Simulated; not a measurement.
# YTiSb2: from a guess to a relaxed structure, part 2 of 2

The task: take a trial cell of YTiSb2 to zero force and stress.

DFT PBE, scalar-relativistic, plane waves, PAW. Earlier steps stand in the parts before.

## (4) Spin check on a coarse mesh

input.yaml

```yaml
crystal:
  lattice:
    - [5.2862372865, 0.0, 0.0]
    - [0.0, 5.2862372865, 0.0]
    - [0.0, 0.0, 5.3018988506]
  atoms:
    - { symbol: "Y", position: [0.0, 0.0, 0.0] }
    - { symbol: Ti, position: [0.0, 0.0, 0.5], spin: 1.0 }
    - { symbol: Sb, position: [0.0, 0.5, 0.5] }
    - { symbol: Sb, position: [0.5, 0.0, 0.5] }
basis:
  ecutwfc: 420
kpoints:
  mp_grid: { grid: [4, 4, 4] }
hamiltonian:
  xc: pbe
scf:
  occupations: { method: gaussian, width: 0.1 }
  lower_state_search: "off"
output:
  forces: true
  stress: true
  eigenvalues: true
  populations: true
magnetization:
  spin_polarized: true
```

The run is started by

```
dft run input.yaml --threads 1 --pin off --max-ram 2048MiB --backend cpu --events-out ev --progress --plain --runs-dir out
```

The log of the run (excerpt; [...] marks lines left out):

```text
[...]
SCF converged after 20 iterations
Magnetization: 0.0000 μB (26.5000 up, 26.5000 down)
Absolute magnetization: 0.0000 μB (∫|ρ↑−ρ↓|, with the PAW one-centre terms)
Spin contamination: 0.0000 ħ² per cell (⟨S²⟩ above its minimum at these occupations)
Per-site moments (μB) at R_I (Å): [(8.031714258721561e-7, 1.09351663793625), (-1.4115730494640876e-6, 1.090286440340625), (6.619157078458324e-6, 1.090286440340625), (6.619157078504201e-6, 1.090286440340625)]
Free energy (F): -19316.684768 eV
[...]
E sigma→0 (E₀):  -19316.672780 eV
Entropy (-TS):   -0.023977 eV (-5.994 meV/atom)
Fermi energy:    6.916933 eV
[...]
--- Forces (eV/Å), atoms counted from 1 ---
  atom   1  Y     -0.00000000     0.00000000     0.00000000
  atom   2  Ti     0.00000000     0.00000000     0.00000000
  atom   3  Sb     0.00000000     0.00000000     0.00000000
  atom   4  Sb     0.00000000    -0.00000000    -0.00000000
[...]
--- Stress (GPa, compression-positive) ---
       -0.162447      -0.000000       0.000000
       -0.000000      -0.162447       0.000000
        0.000000       0.000000      -0.091289
  P = ⅓ Tr σ = -0.1387 GPa (-1.387 kbar)
--- Band table (eV; the first three rows and the last of 36) ---
[...]
--- Löwdin populations: 4 sites ---
  site symbol       q [e]    m [muB]
     0      Y     10.5260     0.0000
     1     Ti     11.7934    -0.0000
     2     Sb     15.2543     0.0000
     3     Sb     15.2543     0.0000
  spilling = 0.003244 (of n_electrons = 53.000000)
```

Run time: 24 s. Hardware: 1 thread of Arm Neoverse V1, shared host; peak memory 0.48 GiB.

Site by site:

```csv
atom,Löwdin electrons
Y1,10.53
Ti2,11.79
Sb3,15.25
Sb4,15.25
```

The Löwdin counts miss 0.17 of the 53 electrons, which the atomic orbitals do not span, so they are no charges.

The same cell is solved with trial moments on Ti. The largest site moment that stays is 0.00 μB and the cell's total 0.00 μB. The workflow keeps spin only above 0.25 μB on a site, so the next run goes without spin.

## (5) Full relaxation

The end of the coarse run is made exact in the group found at a tolerance of 0.06 Å and reduced to its primitive cell.

input.yaml

```yaml
crystal:
  lattice:
    - [5.2862372865, 0.0, 0.0]
    - [0.0, 5.2862372865, 0.0]
    - [0.0, 0.0, 5.3018988506]
  atoms:
    - { symbol: "Y", position: [0.0, 0.0, 0.0] }
    - { symbol: Ti, position: [0.0, 0.0, 0.5] }
    - { symbol: Sb, position: [0.0, 0.5, 0.5] }
    - { symbol: Sb, position: [0.5, 0.0, 0.5] }
basis:
  ecutwfc: 420
kpoints:
  mp_grid: { grid: [10, 10, 10] }
hamiltonian:
  xc: pbe
scf:
  occupations: { method: gaussian, width: 0.1 }
output:
  forces: true
  stress: true
  eigenvalues: true
  write_density: true
  write_potential: true
  elf: true
  volumetric_format: npy
relax:
  adjacent_minimum: "off"
  f_tol: 0.01
  max_steps: 80
  cell: { stress_tol: 0.05 }
```

The run is started by

```
dft run input.yaml --threads 1 --pin off --max-ram 2048MiB --backend cpu --events-out ev --progress --plain --runs-dir out
```

The log of the run (excerpt; [...] marks lines left out):

```text
Warning: RAYON_NUM_THREADS=1 ignored (pool sized by the plan → 1); use --threads N
[...]
Pseudopotentials: kind: paw
Pseudopotential: Y, paw, valence charge 11, recommended cutoff 420 eV (normal), Y.paw
Pseudopotential: Ti, paw, valence charge 12, recommended cutoff 420 eV (normal), Ti.paw
Pseudopotential: Sb, paw, valence charge 15, recommended cutoff 420 eV (normal), Sb.paw
Functional definition: PBE
[...]
Crystal: 4 atoms, lattice volume = 148.158 Å³
Basis set: ecut = 420 eV, 2945 PW (Γ), exchange–correlation on 72×72×72 points (8 copies of the dense FFT grid, shifted against one another)
Bands: 32, of which v1, the nominal top of the filled ones, is band 27 counted from 1 (26 counted from 0)
Symmetry: 16 space group operations
Space group: P4/mmm (ITA 123), of the structure as read, at distance tolerance 5.3e-5 Å
k-points: 126 of 1000
[...]
--- Stress (GPa, compression-positive) ---
       -0.001553      -0.000000       0.000000
       -0.000000      -0.001553      -0.000000
        0.000000      -0.000000      -0.001699
  P = ⅓ Tr σ = -0.0016 GPa (-0.016 kbar)
--- Band table (eV; the first three rows and the last of 126) ---
[...]
--- Relaxed structure (3 steps of the walk, 3 accepted, 1 SCFs on fresh bases) ---
  F+E_penalty+E_count = -19316.63668116 eV   max|allowed force component| = 8.579e-30 eV/Å   (the final SCF, on the basis selected at the relaxed cell)
  cell:  # Å, volume = 147.3618 Å³
    - [5.273239415581638, -4.810079261785371e-34, -2.5012412161283925e-33]
    - [-4.329071335606834e-34, 5.273239415581638, -6.734110966499518e-34]
    - [-2.5086516571496456e-33, -6.7540621538644305e-34, 5.299440896027748]
  atoms:
    - { symbol: Y, position: [7.052260368782774e-35, 5.846910176708642e-37, 0.0] }
    - { symbol: Ti, position: [-2.6185040470009994e-35, 6.564049623150734e-37, 0.5] }
    - { symbol: Sb, position: [-2.3499936961238665e-35, 0.5, 0.5] }
    - { symbol: Sb, position: [0.5, -1.6117570078271934e-36, 0.5] }
```

Wall time 2.5 min (1 thread of Arm Neoverse V1, shared host); peak memory 0.72 GiB.

The steps of the relaxation:

```csv
step,E - E(step 1) (eV/cell),largest force component (eV/Å),pressure (GPa),volume (Å³)
1,0.0000,0.0000,-0.24,148.16
2,-0.0006,0.0000,0.14,146.90
3,-0.0009,0.0000,0.00,147.36
4,-0.0008,0.0000,0.00,147.36
```

Step 1 is the start. Step 4 repeats the geometry before it on a plane-wave basis chosen anew for that cell, so its energy need not be comparable with the rows above.

|  | before | after | change |
| --- | --- | --- | --- |
| a (Å) | 5.286 | 5.273 | -0.2 % |
| b (Å) | 5.286 | 5.273 | -0.2 % |
| c (Å) | 5.302 | 5.299 | 0.0 % |
| volume (Å³/atom) | 37.04 | 36.84 | -0.5 % |
| shortest distance (Å) | 2.643 | 2.637 | -0.2 % |
| space group (0.01 Å) | P4/mmm | P4/mmm | same |

The run keeps the 16 symmetry operations of the start, so it could not have lowered the symmetry.

Density in a lattice plane of the grid's cell (edges 5.27 and 5.30 Å, at 0.000 of the third edge), which holds Y and Ti and Sb.

Ten even steps from ' ' (0.02 e/Å³) to '@' (20.62 e/Å³):
```
......                                      ....
....                                          ..
                                                
                                                
                                                
                                                
                                                
::::..              ....::....              ..::
==--::..            ::++**++::            ..::--
====--..          ..--##@@##--..          ..--==
==--::..            ::++**++::            ..::--
::::..              ....::....              ..::
                                                
                                                
                                                
                                                
                                                
....                                          ..
......                                      ....
........                                  ......
```
Columns run along the first of these edges and rows up along the second, over one cell in 24 and 20 even steps from the bottom left corner. Atoms in the plane (fractional): Y at (0.00, 1.00), Ti at (1.00, 0.50), Sb at (0.50, 0.50).

ELF in the same plane.

Ten even steps from ' ' (0.00) to '@' (0.86):
```
**%%@@@@##--      ..............      --##@@@@%%
@@@@@@%%++::  ....::----------::....  ::++%%@@@@
%%%%##++::....::==++++++++++++++==::....::++##%%
++====--::::--++******************++--::::--====
----------==++########******########++==--------
--::::::--==**####**++======++**####**==--::::::
++++--::..--**##**++==------==++**##**--..::--++
####**--..::++**++==::......::==++**++::..--**##
::==****--::++**==::          ::==**++::--****==
  ..****--::++++==::          ::==++++::--****..
::==****--::++**==::          ::==**++::--****==
####**--..::++**++==::......::==++**++::..--**##
++++--::..--**##**++==------==++**##**--..::--++
--::::::--==**####**++======++**####**==--::::::
----------==++########******########++==--------
++====--::::--++******************++--::::--====
%%%%##++::....::==++++++++++++++==::....::++##%%
@@@@@@%%++::  ....::----------::....  ::++%%@@@@
**%%@@@@##--      ..............      --##@@@@%%
--**@@@@%%==..        ......        ..==%%@@@@**
```
Columns run along the first of these edges and rows up along the second, over one cell in 24 and 20 even steps from the bottom left corner. Atoms in the plane (fractional): Y at (0.00, 1.00), Ti at (1.00, 0.50), Sb at (0.50, 0.50).

Both are smooth fields of the valence electrons: close to the nuclei they are not physical.

The highest ELF values outside the cores: 0.68 beside Sb, off the lines to its neighbours, 1.4 Å from Sb.

## (6) What came out

What follows sums up all 2 parts. Changes of volume or cell count from the first structure of part 1.

```
                              quantity                                                                      value
symmetry at the end (tolerance 0.05 Å)                                               space group P4/mmm (No. 123)
                     conventional cell  a = 5.273 Å, b = 5.273 Å, c = 5.299 Å, α = 90.00°, β = 90.00°, γ = 90.00°
                                volume                                                              36.84 Å³/atom
              energy over the elements                                                              +0.17 eV/atom
                       gap on the mesh                                                               none (metal)
```

What this shows: The space group P4/mmm (No. 123) is kept, and the volume per atom grows by 124.1 % from the first guess. With a positive formation energy it can't be a ground state. No finished test with a distortion of lower symmetry is shown, so the end may be a saddle point. The runs treat Sb without spin-orbit coupling. Other magnetic orders were not searched.
